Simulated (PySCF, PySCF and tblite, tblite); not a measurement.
# C₅H₈O₃: conformers and averaged spectra, part 3 of 4

PySCF and tblite. Atoms count from 0. The steps go on from the part before.

## 18. Single-point energy, conformer 4: PBE0/def2-TZVP

The job: settings as JSON, then the geometry in Å.

```
{"job": {"xc": "PBE0", "basis": "def2-TZVP", "kind": "sp"}, "charge": 0, "multiplicity": 1}
O      2.114924     1.034989     1.371974
C      1.907901     0.035462     0.741316
C      0.869387    -0.107178    -0.346520
C     -0.072655    -1.276704    -0.031409
O     -1.004361    -0.851578     0.924472
C     -1.867933     0.143754     0.433064
O     -1.347641     0.791231    -0.676785
C      0.002794     1.152845    -0.501028
H      2.505089    -0.896506     0.930270
H      1.427680    -0.348063    -1.270571
H     -0.562770    -1.628411    -0.957232
H      0.471556    -2.128219     0.405755
H     -2.831332    -0.291958     0.110120
H     -2.039917     0.843237     1.275217
H      0.132076     1.794035     0.390470
H      0.287604     1.742010    -1.382107
```

Output:

```text
coarse grid: 13648 points
cycle   1  E = -420.4896763111  dE =  1.377e+00  |g| = 1.018e+00  |ddm| = 3.033e+00
cycle   2  E = -419.9840469201  dE =  5.056e-01  |g| = 1.926e+00  |ddm| = 3.747e+00
cycle   3  E = -420.6671245518  dE = -6.831e-01  |g| = 2.568e-01  |ddm| = 3.104e+00
cycle   4  E = -420.6779805181  dE = -1.086e-02  |g| = 1.076e-01  |ddm| = 2.582e-01
cycle   5  E = -420.6798676664  dE = -1.887e-03  |g| = 1.814e-02  |ddm| = 9.224e-02
cycle   6  E = -420.6799278273  dE = -6.016e-05  |g| = 6.680e-03  |ddm| = 1.975e-02
cycle   7  E = -420.6799368966  dE = -9.069e-06  |g| = 1.390e-03  |ddm| = 8.063e-03
final grid: 132640 points
cycle   8  E = -420.6704747090  dE = -6.433e-05  |g| = 1.653e-02  |ddm| = 9.130e-02
cycle   9  E = -420.6703774384  dE =  9.727e-05  |g| = 2.842e-02  |ddm| = 2.589e-02
cycle  10  E = -420.6705202342  dE = -1.428e-04  |g| = 3.698e-03  |ddm| = 1.966e-02
cycle  11  E = -420.6705226988  dE = -2.465e-06  |g| = 4.127e-04  |ddm| = 3.119e-03
cycle  12  E = -420.6705227219  dE = -2.305e-08  |g| = 1.945e-04  |ddm| = 5.841e-04
cycle  13  E = -420.6705227301  dE = -8.180e-09  |g| = 3.221e-05  |ddm| = 2.407e-04
cycle  14  E = -420.6705227303  dE = -1.963e-10  |g| = 8.910e-06  |ddm| = 4.787e-05
converged SCF energy = -420.6705227303
```

Wall time 13 s (1 thread of AMD EPYC 9R45, shared host); peak memory 1.1 GiB.

This run: HOMO -7.47 eV, LUMO -0.89 eV; dipole 2.48 D.

## 19. Shieldings, conformer 5: PBE0/pcSseg-1

The job: settings as JSON, then the geometry in Å.

```
{"job": {"xc": "PBE0", "basis": "pcSseg-1", "kind": "nmr", "pop": false}, "charge": 0, "multiplicity": 1}
O     -2.202263    -0.963936     1.608474
C     -2.041629    -0.313859     0.611941
C     -0.809177    -0.344493    -0.256397
C     -0.288965     1.075198    -0.540893
O      1.004373     0.976341    -1.070640
C      1.928511     0.490202    -0.132198
O      1.323239    -0.271079     0.857042
C      0.352402    -1.150060     0.340809
H     -2.845163     0.381863     0.250933
H     -1.125538    -0.786332    -1.219259
H     -0.907035     1.593864    -1.286820
H     -0.299119     1.678340     0.387527
H      2.668842    -0.097825    -0.711196
H      2.441593     1.318973     0.391286
H     -0.005028    -1.762170     1.179181
H      0.797359    -1.816081    -0.421200
```

Output:

```text
coarse grid: 13648 points
cycle   1  E = -420.1973001674  dE =  1.387e+00  |g| = 9.985e-01  |ddm| = 3.552e+00
cycle   2  E = -419.7278951781  dE =  4.694e-01  |g| = 1.859e+00  |ddm| = 2.493e+00
cycle   3  E = -420.3706892681  dE = -6.428e-01  |g| = 2.481e-01  |ddm| = 1.921e+00
cycle   4  E = -420.3811380911  dE = -1.045e-02  |g| = 9.648e-02  |ddm| = 2.313e-01
cycle   5  E = -420.3826585241  dE = -1.520e-03  |g| = 1.584e-02  |ddm| = 6.873e-02
cycle   6  E = -420.3827045022  dE = -4.598e-05  |g| = 6.200e-03  |ddm| = 1.813e-02
cycle   7  E = -420.3827124464  dE = -7.944e-06  |g| = 1.237e-03  |ddm| = 5.656e-03
final grid: 132640 points
cycle   8  E = -420.4632133768  dE = -1.203e-05  |g| = 1.670e-02  |ddm| = 2.730e-02
cycle   9  E = -420.4631101308  dE =  1.032e-04  |g| = 2.904e-02  |ddm| = 3.028e-02
cycle  10  E = -420.4632611580  dE = -1.510e-04  |g| = 3.618e-03  |ddm| = 2.163e-02
cycle  11  E = -420.4632635544  dE = -2.396e-06  |g| = 2.871e-04  |ddm| = 2.384e-03
cycle  12  E = -420.4632635677  dE = -1.329e-08  |g| = 1.345e-04  |ddm| = 3.885e-04
cycle  13  E = -420.4632635715  dE = -3.867e-09  |g| = 2.111e-05  |ddm| = 1.341e-04
cycle  14  E = -420.4632635716  dE = -8.936e-11  |g| = 6.707e-06  |ddm| = 2.822e-05
converged SCF energy = -420.4632635716

GIAO shielding tensors (ppm)
atom      isotropic    diamagn.    paramagn.     s11        s22        s33       span
  0 O     -359.034     398.974    -758.008  -1002.670   -464.760    390.328   1392.998
  1 C      -17.145     247.588    -264.734   -116.036    -30.009     94.609    210.645
  2 C      131.296     254.818    -123.522    101.725    132.608    159.555     57.830
  3 C      126.744     246.052    -119.308    103.847    112.960    163.425     59.578
  4 O      302.089     397.296     -95.207    262.921    277.427    365.919    102.998
  5 C       90.134     240.212    -150.078     72.600     86.122    111.681     39.080
  6 O      292.945     396.883    -103.938    251.403    289.424    338.008     86.605
  7 C      127.287     244.948    -117.661     99.758    109.248    172.853     73.095
  8 H       21.698      27.072      -5.374     19.648     19.818     25.628      5.980
  9 H       28.820      31.941      -3.121     25.192     27.982     33.286      8.094
 10 H       27.244      29.701      -2.457     23.479     25.730     32.523      9.044
 11 H       27.801      30.711      -2.910     24.401     26.250     32.752      8.350
 12 H       26.430      27.882      -1.453     21.582     25.819     31.887     10.305
 13 H       26.288      27.825      -1.537     21.348     25.608     31.909     10.561
 14 H       26.498      29.834      -3.336     22.792     24.815     31.887      9.095
 15 H       28.230      30.153      -1.923     23.723     27.116     33.851     10.128
```

Wall time 11 s (1 thread of AMD EPYC 9R45, shared host); peak memory 0.99 GiB.

This run: HOMO -7.51 eV, LUMO -0.93 eV; dipole 2.28 D.

## 20. Single-point energy, conformer 5: PBE0/def2-TZVP

Changed since step 19:

```diff
@@ -1,2 +1,2 @@
-{"job": {"xc": "PBE0", "basis": "pcSseg-1", "kind": "nmr", "pop": false}, "charge": 0, "multiplicity": 1}
+{"job": {"xc": "PBE0", "basis": "def2-TZVP", "kind": "sp"}, "charge": 0, "multiplicity": 1}
 O     -2.202263    -0.963936     1.608474
```

Output:

```text
coarse grid: 13648 points
cycle   1  E = -420.4873420513  dE =  1.379e+00  |g| = 1.021e+00  |ddm| = 3.017e+00
cycle   2  E = -419.9693382856  dE =  5.180e-01  |g| = 1.944e+00  |ddm| = 4.244e+00
cycle   3  E = -420.6668671531  dE = -6.975e-01  |g| = 2.519e-01  |ddm| = 3.534e+00
cycle   4  E = -420.6772149843  dE = -1.035e-02  |g| = 1.088e-01  |ddm| = 2.604e-01
cycle   5  E = -420.6791418328  dE = -1.927e-03  |g| = 1.807e-02  |ddm| = 9.487e-02
cycle   6  E = -420.6792020237  dE = -6.019e-05  |g| = 6.564e-03  |ddm| = 1.996e-02
cycle   7  E = -420.6792108991  dE = -8.875e-06  |g| = 1.349e-03  |ddm| = 9.437e-03
final grid: 132640 points
cycle   8  E = -420.6699106857  dE = -5.802e-05  |g| = 1.620e-02  |ddm| = 8.032e-02
cycle   9  E = -420.6698133659  dE =  9.732e-05  |g| = 2.822e-02  |ddm| = 2.721e-02
cycle  10  E = -420.6699545336  dE = -1.412e-04  |g| = 3.599e-03  |ddm| = 2.138e-02
cycle  11  E = -420.6699568753  dE = -2.342e-06  |g| = 4.258e-04  |ddm| = 3.261e-03
cycle  12  E = -420.6699569011  dE = -2.584e-08  |g| = 1.794e-04  |ddm| = 5.501e-04
cycle  13  E = -420.6699569080  dE = -6.865e-09  |g| = 3.436e-05  |ddm| = 2.258e-04
cycle  14  E = -420.6699569082  dE = -2.321e-10  |g| = 8.166e-06  |ddm| = 5.018e-05
converged SCF energy = -420.6699569082
```

Wall time 13 s (1 thread of AMD EPYC 9R45, shared host); peak memory 1.1 GiB.

This run: HOMO -7.52 eV, LUMO -0.95 eV; dipole 2.28 D.

## 21. Shieldings, conformer 6: PBE0/pcSseg-1

The job: settings as JSON, then the geometry in Å.

```
{"job": {"xc": "PBE0", "basis": "pcSseg-1", "kind": "nmr", "pop": false}, "charge": 0, "multiplicity": 1}
O     -3.146927    -0.273919    -0.086874
C     -1.975528    -0.466494    -0.268408
C     -0.872176     0.478812     0.125013
C     -0.022115    -0.147629     1.254294
O      1.327121     0.205046     1.098858
C      1.888663    -0.358204    -0.044367
O      0.997043    -0.360079    -1.122032
C      0.087438     0.708223    -1.055018
H     -1.608848    -1.407597    -0.759656
H     -1.332275     1.425889     0.444682
H     -0.342114     0.217763     2.238522
H     -0.135554    -1.251154     1.256204
H      2.791953     0.241127    -0.266057
H      2.174356    -1.416116     0.117866
H     -0.445644     0.737677    -2.016441
H      0.607011     1.675599    -0.927996
```

Output:

```text
coarse grid: 13648 points
cycle   1  E = -420.1992555000  dE =  1.379e+00  |g| = 9.955e-01  |ddm| = 3.528e+00
cycle   2  E = -419.7581992306  dE =  4.411e-01  |g| = 1.822e+00  |ddm| = 2.198e+00
cycle   3  E = -420.3699226569  dE = -6.117e-01  |g| = 2.492e-01  |ddm| = 1.673e+00
cycle   4  E = -420.3807177108  dE = -1.080e-02  |g| = 9.406e-02  |ddm| = 2.265e-01
cycle   5  E = -420.3821568535  dE = -1.439e-03  |g| = 1.672e-02  |ddm| = 6.496e-02
cycle   6  E = -420.3822092895  dE = -5.244e-05  |g| = 6.426e-03  |ddm| = 1.809e-02
cycle   7  E = -420.3822176883  dE = -8.399e-06  |g| = 1.276e-03  |ddm| = 5.741e-03
final grid: 132640 points
cycle   8  E = -420.4626579793  dE = -1.861e-05  |g| = 1.698e-02  |ddm| = 2.688e-02
cycle   9  E = -420.4625487270  dE =  1.093e-04  |g| = 2.971e-02  |ddm| = 2.915e-02
cycle  10  E = -420.4627079291  dE = -1.592e-04  |g| = 3.639e-03  |ddm| = 2.041e-02
cycle  11  E = -420.4627103043  dE = -2.375e-06  |g| = 3.146e-04  |ddm| = 2.304e-03
cycle  12  E = -420.4627103200  dE = -1.570e-08  |g| = 1.393e-04  |ddm| = 3.798e-04
cycle  13  E = -420.4627103242  dE = -4.137e-09  |g| = 2.829e-05  |ddm| = 1.379e-04
cycle  14  E = -420.4627103243  dE = -1.505e-10  |g| = 1.022e-05  |ddm| = 3.402e-05
converged SCF energy = -420.4627103243

GIAO shielding tensors (ppm)
atom      isotropic    diamagn.    paramagn.     s11        s22        s33       span
  0 O     -375.018     395.587    -770.605  -1013.289   -460.227    348.461   1361.750
  1 C      -19.313     250.471    -269.784   -114.968    -32.892     89.921    204.889
  2 C      131.329     252.227    -120.898    121.889    126.127    145.971     24.082
  3 C      126.367     245.224    -118.856    100.485    108.522    170.095     69.610
  4 O      302.821     396.110     -93.288    278.946    290.499    339.019     60.073
  5 C       89.820     240.040    -150.220     72.367     85.997    111.095     38.729
  6 O      300.704     397.577     -96.873    264.874    289.223    348.015     83.141
  7 C      125.499     245.715    -120.216     98.670    111.996    165.831     67.161
  8 H       21.427      28.597      -7.170     19.116     20.032     25.132      6.016
  9 H       28.983      32.335      -3.352     26.634     26.957     33.360      6.726
 10 H       27.410      29.099      -1.690     23.107     26.431     32.691      9.584
 11 H       27.810      29.995      -2.185     23.906     26.531     32.993      9.087
 12 H       26.222      27.453      -1.231     21.383     25.525     31.757     10.374
 13 H       26.229      27.897      -1.668     21.563     25.553     31.572     10.009
 14 H       27.623      29.446      -1.823     23.680     26.488     32.701      9.021
 15 H       27.383      30.010      -2.628     23.149     26.193     32.806      9.657
```

Run time: 11 s. Hardware: 1 thread of AMD EPYC 9R45, shared host; peak memory 0.99 GiB.

Key values: HOMO -7.39 eV, LUMO -0.86 eV; dipole 2.03 D.

## 22. Single-point energy, conformer 6: PBE0/def2-TZVP

Changed since step 21:

```diff
@@ -1,2 +1,2 @@
-{"job": {"xc": "PBE0", "basis": "pcSseg-1", "kind": "nmr", "pop": false}, "charge": 0, "multiplicity": 1}
+{"job": {"xc": "PBE0", "basis": "def2-TZVP", "kind": "sp"}, "charge": 0, "multiplicity": 1}
 O     -3.146927    -0.273919    -0.086874
```

Output:

```text
coarse grid: 13648 points
cycle   1  E = -420.4901950914  dE =  1.369e+00  |g| = 1.016e+00  |ddm| = 3.052e+00
cycle   2  E = -420.0071603540  dE =  4.830e-01  |g| = 1.899e+00  |ddm| = 3.866e+00
cycle   3  E = -420.6661609019  dE = -6.590e-01  |g| = 2.549e-01  |ddm| = 3.135e+00
cycle   4  E = -420.6770924709  dE = -1.093e-02  |g| = 1.050e-01  |ddm| = 2.592e-01
cycle   5  E = -420.6788854392  dE = -1.793e-03  |g| = 1.884e-02  |ddm| = 9.563e-02
cycle   6  E = -420.6789518793  dE = -6.644e-05  |g| = 6.809e-03  |ddm| = 2.155e-02
cycle   7  E = -420.6789613116  dE = -9.432e-06  |g| = 1.347e-03  |ddm| = 1.000e-02
final grid: 132640 points
cycle   8  E = -420.6699729433  dE = -7.423e-05  |g| = 1.650e-02  |ddm| = 1.182e-01
cycle   9  E = -420.6698695492  dE =  1.034e-04  |g| = 2.893e-02  |ddm| = 2.708e-02
cycle  10  E = -420.6700189603  dE = -1.494e-04  |g| = 3.659e-03  |ddm| = 2.204e-02
cycle  11  E = -420.6700213350  dE = -2.375e-06  |g| = 4.750e-04  |ddm| = 3.403e-03
cycle  12  E = -420.6700213671  dE = -3.210e-08  |g| = 1.942e-04  |ddm| = 5.823e-04
cycle  13  E = -420.6700213750  dE = -7.926e-09  |g| = 4.342e-05  |ddm| = 2.365e-04
cycle  14  E = -420.6700213754  dE = -3.656e-10  |g| = 1.364e-05  |ddm| = 5.541e-05
converged SCF energy = -420.6700213754
```

Wall time 13 s (1 thread of AMD EPYC 9R45, shared host); peak memory 1.1 GiB.

In short: HOMO -7.38 eV, LUMO -0.88 eV; dipole 2.12 D.

## 23. Couplings, conformer 1: B3LYP/pcSseg-1+pcJ-1

The job: settings as JSON, then the geometry in Å.

```
{"job": {"xc": "B3LYP", "basis": {"default": "pcSseg-1", "H": "pcJ-1"}, "nuclei": ["H", "F", "P", "Si", "B"], "kind": "j"}, "charge": 0, "multiplicity": 1}
O      2.615156     1.019194     0.734869
C      2.138926     0.170413     0.029071
C      0.684441     0.087856    -0.332710
C      0.057445    -1.232304     0.137626
O     -1.309189    -1.248513    -0.167995
C     -1.971513    -0.159645     0.397656
O     -1.499300     1.057529    -0.070456
C     -0.137497     1.239795     0.231344
H      2.781586    -0.639829    -0.406588
H      0.614267     0.095302    -1.436633
H      0.518735    -2.101099    -0.355001
H      0.209513    -1.340217     1.232890
H     -3.028548    -0.237902     0.112408
H     -1.872486    -0.202633     1.507702
H      0.017789     1.298383     1.327314
H      0.173076     2.202613    -0.196209
```

Output:

```text
coarse grid: 13648 points
cycle   1  E = -420.6457412732  dE =  1.352e+00  |g| = 1.095e+00  |ddm| = 3.251e+00
cycle   2  E = -419.9800630701  dE =  6.657e-01  |g| = 2.151e+00  |ddm| = 3.056e+00
cycle   3  E = -420.8452709686  dE = -8.652e-01  |g| = 2.985e-01  |ddm| = 2.422e+00
cycle   4  E = -420.8602686784  dE = -1.500e-02  |g| = 1.290e-01  |ddm| = 3.065e-01
cycle   5  E = -420.8629684179  dE = -2.700e-03  |g| = 2.478e-02  |ddm| = 1.002e-01
cycle   6  E = -420.8630874616  dE = -1.190e-04  |g| = 8.584e-03  |ddm| = 2.800e-02
cycle   7  E = -420.8631027903  dE = -1.533e-05  |g| = 1.715e-03  |ddm| = 8.047e-03
cycle   8  E = -420.8631033341  dE = -5.438e-07  |g| = 5.916e-04  |ddm| = 2.127e-03
final grid: 132640 points
cycle   9  E = -420.9581701014  dE = -5.132e-05  |g| = 7.688e-03  |ddm| = 2.973e-02
cycle  10  E = -420.9581493940  dE =  2.071e-05  |g| = 1.309e-02  |ddm| = 1.322e-02
cycle  11  E = -420.9581807294  dE = -3.134e-05  |g| = 2.118e-03  |ddm| = 9.712e-03
cycle  12  E = -420.9581815512  dE = -8.217e-07  |g| = 4.054e-04  |ddm| = 1.771e-03
cycle  13  E = -420.9581815753  dE = -2.415e-08  |g| = 1.613e-04  |ddm| = 4.175e-04
cycle  14  E = -420.9581815805  dE = -5.169e-09  |g| = 3.398e-05  |ddm| = 1.662e-04
cycle  15  E = -420.9581815807  dE = -2.170e-10  |g| = 8.120e-06  |ddm| = 3.655e-05
converged SCF energy = -420.9581815807

Indirect spin-spin couplings (Hz)
  i      j    bonds     total        FC       PSO       DSO        SD
  8 H    9 H    3      0.544     0.517     0.016     0.011         -
  8 H   12 H    6     -0.246    -0.052     1.055    -1.249         -
  8 H   14 H    4     -0.825    -0.567     1.236    -1.493         -
  8 H   15 H    4     -0.794    -0.556     1.189    -1.427         -
  9 H   10 H    3      5.314     5.237    -0.203     0.280         -
  9 H   11 H    3     11.869    12.216     2.113    -2.460         -
  9 H   13 H    5     -0.375    -0.072     1.411    -1.714         -
  9 H   14 H    3     11.373    11.718     2.121    -2.466         -
  9 H   15 H    3      4.534     4.482    -0.151     0.203         -
 10 H   11 H    2    -12.332   -12.273     1.550    -1.608         -
 10 H   12 H    4      0.325     0.627     1.754    -2.055         -
 10 H   13 H    4     -0.818    -0.515     1.443    -1.746         -
 10 H   14 H    4     -0.692    -0.448     1.310    -1.555         -
 10 H   15 H    4      2.214     2.466     1.563    -1.815         -
 11 H   12 H    4     -0.885    -0.562     1.461    -1.784         -
 11 H   13 H    4      0.235    -0.056    -1.728     2.018         -
 11 H   15 H    4     -0.694    -0.444     1.325    -1.575         -
 12 H   13 H    2     -8.068    -7.971     1.710    -1.807         -
 12 H   14 H    4     -0.950    -0.632     1.456    -1.774         -
 12 H   15 H    4      0.334     0.631     1.740    -2.036         -
 13 H   14 H    4      0.272    -0.011    -1.678     1.960         -
 13 H   15 H    4     -0.819    -0.520     1.438    -1.737         -
 14 H   15 H    2    -14.154   -14.145     1.426    -1.435         -
```

Run time: 16 s. Hardware: 1 thread of AMD EPYC 9R45, shared host; peak memory 0.97 GiB.

This run: HOMO -7.41 eV, LUMO -1.33 eV; dipole 1.57 D.

## 24. Couplings, conformer 2: B3LYP/pcSseg-1+pcJ-1

The job: settings as JSON, then the geometry in Å.

```
{"job": {"xc": "B3LYP", "basis": {"default": "pcSseg-1", "H": "pcJ-1"}, "nuclei": ["H", "F", "P", "Si", "B"], "kind": "j"}, "charge": 0, "multiplicity": 1}
O      2.992757     0.482866     0.518107
C      1.810021     0.322253     0.664953
C      0.843190     0.129575    -0.478155
C      0.152716    -1.237415    -0.384066
O     -0.731025    -1.274076     0.706478
C     -1.681706    -0.262733     0.630536
O     -1.112850     1.005827     0.642031
C     -0.256469     1.198270    -0.454508
H      1.347440     0.304282     1.683021
H      1.424923     0.198279    -1.410850
H     -0.393785    -1.428205    -1.331515
H      0.878413    -2.051984    -0.245563
H     -2.291775    -0.391105    -0.294381
H     -2.323354    -0.345004     1.517419
H      0.161374     2.211964    -0.369696
H     -0.827471     1.146149    -1.405221
```

Output:

```text
coarse grid: 13648 points
cycle   1  E = -420.6469991471  dE =  1.335e+00  |g| = 1.092e+00  |ddm| = 3.228e+00
cycle   2  E = -420.0331524727  dE =  6.138e-01  |g| = 2.088e+00  |ddm| = 2.742e+00
cycle   3  E = -420.8439490422  dE = -8.108e-01  |g| = 2.986e-01  |ddm| = 2.156e+00
cycle   4  E = -420.8593983433  dE = -1.545e-02  |g| = 1.239e-01  |ddm| = 2.920e-01
cycle   5  E = -420.8618982687  dE = -2.500e-03  |g| = 2.461e-02  |ddm| = 9.313e-02
cycle   6  E = -420.8620135239  dE = -1.153e-04  |g| = 9.119e-03  |ddm| = 2.608e-02
cycle   7  E = -420.8620305023  dE = -1.698e-05  |g| = 1.552e-03  |ddm| = 7.413e-03
cycle   8  E = -420.8620309561  dE = -4.538e-07  |g| = 4.914e-04  |ddm| = 1.984e-03
final grid: 132640 points
cycle   9  E = -420.9576725437  dE = -5.006e-05  |g| = 7.765e-03  |ddm| = 2.755e-02
cycle  10  E = -420.9576519563  dE =  2.059e-05  |g| = 1.305e-02  |ddm| = 1.270e-02
cycle  11  E = -420.9576835473  dE = -3.159e-05  |g| = 2.204e-03  |ddm| = 9.015e-03
cycle  12  E = -420.9576844213  dE = -8.741e-07  |g| = 3.948e-04  |ddm| = 1.685e-03
cycle  13  E = -420.9576844431  dE = -2.175e-08  |g| = 1.717e-04  |ddm| = 4.162e-04
cycle  14  E = -420.9576844490  dE = -5.983e-09  |g| = 3.178e-05  |ddm| = 1.746e-04
cycle  15  E = -420.9576844492  dE = -1.885e-10  |g| = 7.815e-06  |ddm| = 3.663e-05
converged SCF energy = -420.9576844492

Indirect spin-spin couplings (Hz)
  i      j    bonds     total        FC       PSO       DSO        SD
  8 H    9 H    3      6.290     6.706     2.119    -2.536         -
  8 H   10 H    4     -0.267    -0.023     1.431    -1.675         -
  8 H   15 H    4     -0.334    -0.092     1.425    -1.667         -
  9 H   10 H    3      3.161     3.060    -0.288     0.389         -
  9 H   11 H    3      1.444     1.466     0.255    -0.277         -
  9 H   12 H    5     -0.165     0.003     0.773    -0.942         -
  9 H   13 H    5      0.766     1.095     1.644    -1.973         -
  9 H   14 H    3      1.431     1.455     0.264    -0.288         -
  9 H   15 H    3      3.048     2.948    -0.281     0.381         -
 10 H   11 H    2    -13.362   -13.287     1.583    -1.658         -
 10 H   12 H    4      0.360     0.087    -1.653     1.926         -
 10 H   13 H    4     -0.925    -0.599     1.495    -1.821         -
 10 H   14 H    4     -0.625    -0.383     1.304    -1.546         -
 11 H   12 H    4     -0.827    -0.528     1.438    -1.737         -
 11 H   13 H    4      0.385     0.682     1.751    -2.048         -
 11 H   14 H    4      2.270     2.528     1.598    -1.856         -
 11 H   15 H    4     -0.622    -0.380     1.305    -1.547         -
 12 H   13 H    2     -7.987    -7.889     1.701    -1.798         -
 12 H   14 H    4     -0.823    -0.524     1.437    -1.735         -
 12 H   15 H    4      0.344     0.069    -1.659     1.933         -
 13 H   14 H    4      0.394     0.691     1.752    -2.049         -
 13 H   15 H    4     -0.920    -0.595     1.494    -1.820         -
 14 H   15 H    2    -13.399   -13.325     1.584    -1.659         -
```

Wall time 15 s (1 thread of AMD EPYC 9R45, shared host); peak memory 1 GiB.

Key values: HOMO -7.01 eV, LUMO -1.04 eV; dipole 3.16 D.

(Continued in part 4 of 4.)
